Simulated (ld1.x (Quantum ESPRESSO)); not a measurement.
# Tb, PAW: a sweep of the rcutus of the s waves

One potential is built and tested. Then the rcutus of the s waves is changed, to learn what it costs or gains.

The numbers are computed with ld1.x (Quantum ESPRESSO) 7.5 (PBE, fully relativistic, spin-unpolarised reference atom).

1 further run of the same task is left out (it didn't finish).

### 1 The atom and the settings

The settings as typed:

```json
{"element": "terbium (Tb, Z = 65)", "type": "PAW", "frozen core": "[Kr] 4d10", "valence charge": "19", "reference configuration": "4f9 5s2 5p6 5d0 6s2 6p0", "partial waves": "5s (bound): rcut 2.25, rcutus 2.60 bohr; 6s (bound): rcut 2.25, rcutus 2.60 bohr; 5p (bound): rcut 2.15, rcutus 2.35 bohr; 6p (bound, empty): rcut 2.15, rcutus 2.35 bohr; 5d (bound, empty): rcut 2.75, rcutus 3.80 bohr; 5d channel at 3.1 Ry: rcut 2.75, rcutus 3.80 bohr; 4f (bound): rcut 1.05, rcutus 1.20 bohr; 4f channel at 4.05 Ry: rcut 1.05, rcutus 1.20 bohr", "local potential": "all-electron potential smoothed inside 2.25 bohr (lloc = -1)", "core correction": "Bessel-smoothed model core inside 0.80 bohr", "augmentation charge": "BESSEL, radius 1.10 bohr"}
```

The outer shells as boxes (Hund's rule for the drawing; the calculation is spin-unpolarised):

```
[Kr] core
4d [↑↓][↑↓][↑↓][↑↓][↑↓]
4f [↑↓][↑↓][↑ ][↑ ][↑ ][↑ ][↑ ]
5s [↑↓]
5p [↑↓][↑↓][↑↓]
5d [  ][  ][  ][  ][  ]
6s [↑↓]
6p [  ][  ][  ]
```

The nodes and maxima of the atom's own shells, from an earlier all-electron run, set the scale for the radii.

All-electron outer shells of the reference configuration (PBE, scalar-relativistic, ld1.x):

| shell | level (eV) | outermost node (bohr) | outermost maximum (bohr) |
| --- | --- | --- | --- |
| 4p | -280.37 | 0.28 | 0.53 |
| 4d | -146.92 | 0.26 | 0.55 |
| 5s | -47.48 | 0.64 | 1.18 |
| 5p | -24.83 | 0.69 | 1.35 |
| 6s | -3.70 | 1.60 | 3.54 |
| 4f | -3.03 | – | 0.56 |
| 5d | -1.30 | 0.78 | 2.12 |
| 6p | -1.17 | 1.96 | 4.83 |

### 2 Generation of the first potential

Input file Tb.in:

```
 &input
   title='Tb', zed=65., rel=2, dft='PBE', iswitch=3,
   config='[Xe] 4f9 5d0 6s2 6p0', rel_dist='average',
   nld=7, rlderiv=4.10, eminld=-5.0, emaxld=5.0, deld=0.02
 /
 &inputp
   pseudotype=3, lpaw=.true., tm=.true., lloc=-1, rcloc=2.25,
   nlcc=.true., new_core_ps=.true., rcore=0.80,
   which_augfun='BESSEL', rmatch_augfun=1.10,
   file_pseudopw='Tb.UPF', file_wfcaegen='ae.wfc', file_wfcncgen='nc.wfc', file_beta='beta', file_chi='chi', file_wfcusgen='us.wfc'
 /
8
5S  1  0   2.00   0.00  2.25  2.60  0.0
6S  2  0   2.00   0.00  2.25  2.60  0.0
5P  2  1   6.00   0.00  2.15  2.35  0.0
6P  3  1   0.00   0.00  2.15  2.35  0.0
5D  3  2   0.00   0.00  2.75  3.80  0.0
5D  3  2   0.00   3.10  2.75  3.80  0.0
4F  4  3   9.00   0.00  1.05  1.20  0.0
4F  4  3   0.00   4.05  1.05  1.20  0.0
 &test
   configts(1)='4f9 5s2 5p6 5d0 6s2 6p0'
 /
```

Command:

```
ld1.x < Tb.in > Tb.out
```

What the program wrote to Tb.out (without the banner and most projector matrices):

```text
     Program LD1 v.7.5
 classical turning point too close to mesh           4           3           3
 classical turning point too close to mesh           4           3          -4
 classical turning point too close to mesh           5           2           2
 classical turning point too close to mesh           5           2          -3
     --------------------------- All-electron run ----------------------------

     Tb
     dirac relativistic calculation

     atomic number is 65.00
     dft =PBE   lsd =0 sic =0 latt =0  beta=0.20 tr2=1.0E-14
     Exchange-correlation= PBE
                           (   1   4   3   4   0   0   0)
     mesh =1263 r(mesh) =  99.54529 a.u. xmin = -7.00 dx = 0.01250
     1 Ry =  13.60569312 eV, c = 137.03599908

     n l j   nl                  e(Ry)          e(Ha)          e(eV)
     Spin orbit split results
     1 0 0.5 1S 1( 2.00)     -3807.6635     -1903.8317    -51805.9007
     2 0 0.5 2S 1( 2.00)      -630.8508      -315.4254     -8583.1629
     2 1 0.5 2P 1( 2.00)      -599.4437      -299.7219     -8155.8475
     2 1 1.5 2P 1( 4.00)      -544.5678      -272.2839     -7409.2223
     3 0 0.5 3S 1( 2.00)      -139.9165       -69.9583     -1903.6611
     3 1 0.5 3P 1( 2.00)      -126.2727       -63.1364     -1718.0281
     3 1 1.5 3P 1( 4.00)      -114.9439       -57.4720     -1563.8916
     4 0 0.5 4S 1( 2.00)       -27.7108       -13.8554      -377.0252
     4 1 0.5 4P 1( 2.00)       -22.3669       -11.1834      -304.3167
     4 1 1.5 4P 1( 4.00)       -19.8452        -9.9226      -270.0073
     3 2 1.5 3D 1( 4.00)       -91.4642       -45.7321     -1244.4338
     3 2 2.5 3D 1( 6.00)       -88.9928       -44.4964     -1210.8087
     5 0 0.5 5S 1( 2.00)        -3.4841        -1.7420       -47.4032
     5 1 0.5 5P 1( 2.00)        -2.0518        -1.0259       -27.9167
     5 1 1.5 5P 1( 4.00)        -1.7308        -0.8654       -23.5490
     4 2 1.5 4D 1( 4.00)       -11.0521        -5.5261      -150.3720
     4 2 2.5 4D 1( 6.00)       -10.5967        -5.2983      -144.1754
     4 3 2.5 4F 1( 3.86)        -0.2548        -0.1274        -3.4673
     4 3 3.5 4F 1( 5.14)        -0.1972        -0.0986        -2.6833
     5 2 1.5 5D 1( 0.00)        -0.1042        -0.0521        -1.4174
     5 2 2.5 5D 1( 0.00)        -0.0905        -0.0452        -1.2313
     6 0 0.5 6S 1( 2.00)        -0.2724        -0.1362        -3.7057
     6 1 0.5 6P 1( 0.00)        -0.0971        -0.0485        -1.3204
     6 1 1.5 6P 1( 0.00)        -0.0819        -0.0409        -1.1141
     Averaged results
     1 0     1S 1( 2.00)     -3807.6635     -1903.8317    -51805.9007
     2 0     2S 1( 2.00)      -630.8508      -315.4254     -8583.1629
     2 1     2P 1( 6.00)      -562.8598      -281.4299     -7658.0974
     3 0     3S 1( 2.00)      -139.9165       -69.9583     -1903.6611
     3 1     3P 1( 6.00)      -118.7202       -59.3601     -1615.2704
     4 0     4S 1( 2.00)       -27.7108       -13.8554      -377.0252
     4 1     4P 1( 6.00)       -20.6857       -10.3429      -281.4438
     3 2     3D 1(10.00)       -89.9814       -44.9907     -1224.2588
     5 0     5S 1( 2.00)        -3.4841        -1.7420       -47.4032
     5 1     5P 1( 6.00)        -1.8378        -0.9189       -25.0049
     4 2     4D 1(10.00)       -10.7789        -5.3894      -146.6540
     4 3     4F 1( 9.00)        -0.2219        -0.1110        -3.0193
     5 2     5D 1( 0.00)        -0.0960        -0.0480        -1.3057
     6 0     6S 1( 2.00)        -0.2724        -0.1362        -3.7057
     6 1     6P 1( 0.00)        -0.0869        -0.0435        -1.1829

     final scf error:  1.7E-15 reached in  31 iterations

     Etot =  -23437.751524 Ry,  -11718.875762 Ha, -318886.854733 eV

     Ekin =   25637.083315 Ry,   12818.541658 Ha,  348810.288158 eV
     Encl =  -57702.119609 Ry,  -28851.059804 Ha, -785077.331941 eV
     Eh   =    9141.760765 Ry,    4570.880382 Ha,  124379.991568 eV
     Exc  =    -514.475996 Ry,    -257.237998 Ha,   -6999.802518 eV

     normalization and overlap integrals

     s(1S/1S) =  1.000000  <r> =   0.0215  <r2> =    0.0006  r(max) =   0.0136
     s(2S/2S) =  1.000000  <r> =   0.0909  <r2> =    0.0098  r(max) =   0.0772
     s(2P/2P) =  1.000000  <r> =   0.0759  <r2> =    0.0071  r(max) =   0.0586
     s(2P/2P) =  1.000000  <r> =   0.0828  <r2> =    0.0084  r(max) =   0.0648
     s(3S/3S) =  1.000000  <r> =   0.2389  <r2> =    0.0654  r(max) =   0.2205
     s(3P/3P) =  1.000000  <r> =   0.2286  <r2> =    0.0608  r(max) =   0.2071
     s(3P/3P) =  1.000000  <r> =   0.2418  <r2> =    0.0678  r(max) =   0.2205
     s(4S/4S) =  1.000000  <r> =   0.5414  <r2> =    0.3311  r(max) =   0.5031
     s(4P/4P) =  1.000000  <r> =   0.5527  <r2> =    0.3479  r(max) =   0.5095
     s(4P/4P) =  1.000000  <r> =   0.5829  <r2> =    0.3866  r(max) =   0.5356
     s(3D/3D) =  1.000000  <r> =   0.2141  <r2> =    0.0539  r(max) =   0.1739
     s(3D/3D) =  1.000000  <r> =   0.2182  <r2> =    0.0559  r(max) =   0.1783
     s(5S/5S) =  1.000000  <r> =   1.3276  <r2> =    1.9859  r(max) =   1.1772
     s(5P/5P) =  1.000000  <r> =   1.5016  <r2> =    2.5693  r(max) =   1.3010
     s(5P/5P) =  1.000000  <r> =   1.6072  <r2> =    2.9480  r(max) =   1.3677
     s(4D/4D) =  1.000000  <r> =   0.6176  <r2> =    0.4431  r(max) =   0.5423
     s(4D/4D) =  1.000000  <r> =   0.6284  <r2> =    0.4585  r(max) =   0.5491
     s(4F/4F) =  1.000000  <r> =   0.8985  <r2> =    1.1277  r(max) =   0.5561
     s(4F/4F) =  1.000000  <r> =   0.9213  <r2> =    1.2039  r(max) =   0.5561
     s(5D/5D) =  1.000000  <r> =   3.3581  <r2> =   14.5175  r(max) =   2.0920
     s(5D/5D) =  1.000000  <r> =   3.5366  <r2> =   16.1516  r(max) =   2.1719
     s(6S/6S) =  1.000000  <r> =   4.1644  <r2> =   19.7682  r(max) =   3.5364
     s(6P/6P) =  1.000000  <r> =   5.7005  <r2> =   37.5813  r(max) =   4.5980
     s(6P/6P) =  1.000000  <r> =   6.0941  <r2> =   42.9333  r(max) =   4.8945

     ------------------------ End of All-electron run ------------------------

     --------------------- Generating PAW atomic setup --------------------

      Generating local potential from pseudized AE potential:
      Matching radius rcloc =   2.2500

      Local pseudo, rcloc= 2.227 Estimated cut-off energy=     5.05 Ry

      Computing core charge for nlcc:

       r > 0.81 : true rho core
      Core charge pseudized with two Bessel functions
      Integrated core pseudo-charge :  26.17

     Fully relativistic calculation: |psi|^2

     Wfc 5S LC norm =  0.99973040 SC norm =  0.00026960 missing  0.00000000
     Speed at rcutus      0.307 a.u.,  v/c =  0.002237,  (v/c)^2 = -0.00000501

     Wfc 6S LC norm =  0.99997432 SC norm =  0.00002456 missing  0.00000112
     Speed at rcutus      0.416 a.u.,  v/c =  0.003035,  (v/c)^2 =  0.00000921

     Wfc 5P LC norm =  0.99979001 SC norm =  0.00020999 missing  0.00000000
     Speed at rcutus      0.326 a.u.,  v/c =  0.002381,  (v/c)^2 = -0.00000567

     Wfc 5P LC norm =  0.99981585 SC norm =  0.00018413 missing  0.00000001
     Speed at rcutus      0.254 a.u.,  v/c =  0.001857,  (v/c)^2 = -0.00000345

     Wfc 6P LC norm =  0.99998712 SC norm =  0.00001277 missing  0.00000010
     Speed at rcutus      0.183 a.u.,  v/c =  0.001338,  (v/c)^2 =  0.00000179

     Wfc 6P LC norm =  0.99998860 SC norm =  0.00000961 missing  0.00000179
     Speed at rcutus      0.121 a.u.,  v/c =  0.000882,  (v/c)^2 =  0.00000078

     Wfc 5D LC norm =  0.99995204 SC norm =  0.00004794 missing  0.00000002
     Speed at rcutus      0.276 a.u.,  v/c =  0.002011,  (v/c)^2 =  0.00000404

     Wfc 5D LC norm =  0.99995659 SC norm =  0.00004167 missing  0.00000174
     Speed at rcutus      0.284 a.u.,  v/c =  0.002071,  (v/c)^2 =  0.00000429

     Wfc 4F LC norm =  0.99946380 SC norm =  0.00053620 missing  0.00000000
     Speed at rcutus      1.762 a.u.,  v/c =  0.012859,  (v/c)^2 =  0.00016534

     Wfc 4F LC norm =  0.99947751 SC norm =  0.00052246 missing  0.00000003
     Speed at rcutus      1.783 a.u.,  v/c =  0.013014,  (v/c)^2 =  0.00016936
      Wfc-us  5S rcutus= 2.587  Estimated cut-off energy=     8.62 Ry
      Wfc-us  6S rcutus= 2.587  Estimated cut-off energy=    17.56 Ry
      Wfc-us  5P rcutus= 2.341  Estimated cut-off energy=    15.52 Ry
      Wfc-us  5P rcutus= 2.341  Estimated cut-off energy=    15.31 Ry
      Wfc-us  6P rcutus= 2.341  Estimated cut-off energy=    28.51 Ry
      Wfc-us  6P rcutus= 2.341  Estimated cut-off energy=    27.32 Ry
      Wfc-us  5D rcutus= 3.764  Estimated cut-off energy=     8.08 Ry
      Wfc-us  5D rcutus= 3.764  Estimated cut-off energy=     8.05 Ry
      Wfc-us  5D rcutus= 3.764  Estimated cut-off energy=    21.50 Ry
      Wfc-us  5D rcutus= 3.764  Estimated cut-off energy=    11.55 Ry
      Wfc-us  4F rcutus= 1.192  Estimated cut-off energy=   111.13 Ry
      Wfc-us  4F rcutus= 1.192  Estimated cut-off energy=   111.02 Ry
      Wfc-us  4F rcutus= 1.192  Estimated cut-off energy=   189.54 Ry
      Wfc-us  4F rcutus= 1.192  Estimated cut-off energy=   188.92 Ry

     Required augmentation: BESSEL   radius:    1.100000
     Suggested rho cutoff for augmentation: 126.42 Ry

     Estimated PAW energy = -731.225294 Ryd

     The PAW screened D coefficients
     0.76525     2.38935     0.00000     0.00000     0.00000     0.00000
     0.00000     0.00000     0.00000     0.00000     0.00000     0.00000
     0.00000     0.00000
     2.38935     1.75106     0.00000     0.00000     0.00000     0.00000
     0.00000     0.00000     0.00000     0.00000     0.00000     0.00000
     0.00000     0.00000
     0.00000     0.00000    -0.31621     0.00000     0.25177     0.00000
     0.00000     0.00000     0.00000     0.00000     0.00000     0.00000
     0.00000     0.00000
     0.00000     0.00000     0.00000     0.16174     0.00000     0.21383
     0.00000     0.00000     0.00000     0.00000     0.00000     0.00000
     0.00000     0.00000
     0.00000     0.00000     0.25177     0.00000     0.04115     0.00000
     0.00000     0.00000     0.00000     0.00000     0.00000     0.00000
     0.00000     0.00000
     0.00000     0.00000     0.00000     0.21383     0.00000     0.04946
     0.00000     0.00000     0.00000     0.00000     0.00000     0.00000
     0.00000     0.00000
     0.00000     0.00000     0.00000     0.00000     0.00000     0.00000
    -0.09099     0.00000     0.22432     0.00000     0.00000     0.00000
     0.00000     0.00000
     0.00000     0.00000     0.00000     0.00000     0.00000     0.00000
     0.00000    -0.07469     0.00000     0.06610     0.00000     0.00000
     0.00000     0.00000
     0.00000     0.00000     0.00000     0.00000     0.00000     0.00000
     0.22432     0.00000    -0.29214     0.00000     0.00000     0.00000
     0.00000     0.00000
     0.00000     0.00000     0.00000     0.00000     0.00000     0.00000
     0.00000     0.06610     0.00000     0.43831     0.00000     0.00000
     0.00000     0.00000
     0.00000     0.00000     0.00000     0.00000     0.00000     0.00000
     0.00000     0.00000     0.00000     0.00000    -5.87217     0.00000
    -6.00755     0.00000
     0.00000     0.00000     0.00000     0.00000     0.00000     0.00000
     0.00000     0.00000     0.00000     0.00000     0.00000    -5.80679
     0.00000    -5.78379
     0.00000     0.00000     0.00000     0.00000     0.00000     0.00000
     0.00000     0.00000     0.00000     0.00000    -6.00755     0.00000
   -16.58733     0.00000
     0.00000     0.00000     0.00000     0.00000     0.00000     0.00000
     0.00000     0.00000     0.00000     0.00000     0.00000    -5.78379
     0.00000   -15.19796

     The PAW descreened D coefficients (US)
     2.20662    -2.16584     0.00000     0.00000     0.00000     0.00000
     0.00000     0.00000     0.00000     0.00000     0.00000     0.00000
     0.00000     0.00000
    -2.16584    -2.44326     0.00000     0.00000     0.00000     0.00000
     0.00000     0.00000     0.00000     0.00000     0.00000     0.00000
     0.00000     0.00000
     0.00000     0.00000     1.04243     0.00000    -1.07232     0.00000
     0.00000     0.00000     0.00000     0.00000     0.00000     0.00000
     0.00000     0.00000
     0.00000     0.00000     0.00000     0.16934     0.00000    -0.66989
     0.00000     0.00000     0.00000     0.00000     0.00000     0.00000
     0.00000     0.00000
     0.00000     0.00000    -1.07232     0.00000    -0.80879     0.00000
     0.00000     0.00000     0.00000     0.00000     0.00000     0.00000
     0.00000     0.00000
     0.00000     0.00000     0.00000    -0.66989     0.00000    -0.39542
     0.00000     0.00000     0.00000     0.00000     0.00000     0.00000
     0.00000     0.00000
     0.00000     0.00000     0.00000     0.00000     0.00000     0.00000
     4.46776     0.00000    -1.49589     0.00000     0.00000     0.00000
     0.00000     0.00000
     0.00000     0.00000     0.00000     0.00000     0.00000     0.00000
     0.00000     3.94207     0.00000     3.28352     0.00000     0.00000
     0.00000     0.00000
     0.00000     0.00000     0.00000     0.00000     0.00000     0.00000
    -1.49589     0.00000    -2.75427     0.00000     0.00000     0.00000
     0.00000     0.00000
     0.00000     0.00000     0.00000     0.00000     0.00000     0.00000
     0.00000     3.28352     0.00000     0.79207     0.00000     0.00000
     0.00000     0.00000
     0.00000     0.00000     0.00000     0.00000     0.00000     0.00000
     0.00000     0.00000     0.00000     0.00000    -2.42083     0.00000
    -5.43064     0.00000
     0.00000     0.00000     0.00000     0.00000     0.00000     0.00000
     0.00000     0.00000     0.00000     0.00000     0.00000    -2.44654
     0.00000    -5.13463
     0.00000     0.00000     0.00000     0.00000     0.00000     0.00000
     0.00000     0.00000     0.00000     0.00000    -5.43064     0.00000
   -18.21855     0.00000
     0.00000     0.00000     0.00000     0.00000     0.00000     0.00000
     0.00000     0.00000     0.00000     0.00000     0.00000    -5.13463
     0.00000   -16.58225

     ------------------- End of pseudopotential generation -------------------

 classical turning point too close to mesh           4           3           3
 classical turning point too close to mesh           4           3          -4
 classical turning point too close to mesh           5           2           2
 classical turning point too close to mesh           5           2          -3
     [... the all-electron block is printed once more ...]


     Computing logarithmic derivative in   4.08321
     Computing logarithmic derivative in   4.08321
     Computing the partial wave expansion
     R is outside the sphere for l=    0 j= 0.50
     R is outside the sphere for l=    0 j= 0.50
     R is outside the sphere for l=    1 j= 0.50
     R is outside the sphere for l=    1 j= 0.50
     R is outside the sphere for l=    1 j= 1.50
     R is outside the sphere for l=    1 j= 1.50
     R is outside the sphere for l=    2 j= 1.50
     R is outside the sphere for l=    2 j= 1.50
     R is outside the sphere for l=    2 j= 2.50
     R is outside the sphere for l=    2 j= 2.50
     R is outside the sphere for l=    3 j= 2.50
     R is outside the sphere for l=    3 j= 2.50
     R is outside the sphere for l=    3 j= 3.50
     R is outside the sphere for l=    3 j= 3.50

     ---------------------- Testing the pseudopotential ----------------------

     Tb
     dirac relativistic calculation

     atomic number is 65.00   valence charge is 19.00
     dft = SLA  PW   PBX  PBC   lsd =0 sic =0 latt =0  beta=0.20 tr2=1.0E-14
     mesh =1263 r(mesh) =  99.54529 xmin = -7.00 dx = 0.01250

     n l  j  nl             e AE (Ry)       e PS (Ry)    De AE-PS (Ry)
     4 3 2.5 4F   1( 3.86)       -0.25484       -0.25483       -0.00001
     4 3 3.5 4F   1( 5.14)       -0.19722       -0.19721       -0.00001
     1 0 0.5 5S   1( 2.00)       -3.48407       -3.48406       -0.00000
     2 1 0.5 5P   1( 2.00)       -2.05184       -2.05184       -0.00000
     2 1 1.5 5P   1( 4.00)       -1.73082       -1.73081       -0.00000
     3 2 1.5 5D   1( 0.00)       -0.10417       -0.10417       -0.00000
     3 2 2.5 5D   1( 0.00)       -0.09050       -0.09049       -0.00000
     2 0 0.5 6S   1( 2.00)       -0.27237       -0.27237        0.00000
     3 1 0.5 6P   1( 0.00)       -0.09705       -0.09705       -0.00000
     3 1 1.5 6P   1( 0.00)       -0.08189       -0.08189       -0.00000

     eps = 2.0E-15  iter =  6

     Etot =  -23437.751524 Ry,  -11718.875762 Ha, -318886.854733 eV
     Etotps =  -731.225281 Ry,    -365.612641 Ha,   -9948.826782 eV

     Ekin =     496.298723 Ry,     248.149362 Ha,    6752.488126 eV
     Encl =    -957.469783 Ry,    -478.734892 Ha,  -13027.040049 eV
     Ehrt =     244.421795 Ry,     122.210897 Ha,    3325.527932 eV
     Ecxc =    -514.476016 Ry,    -257.238008 Ha,   -6999.802791 eV
     (Ecc =     -98.326612 Ry,     -49.163306 Ha,   -1337.801714 eV)

     ---------------------- End of pseudopotential test ----------------------
```

Wall time 3.5 s (1 thread, shared host). (Generation and the later configuration tests together.)

(Continued in part 2 of 3.)
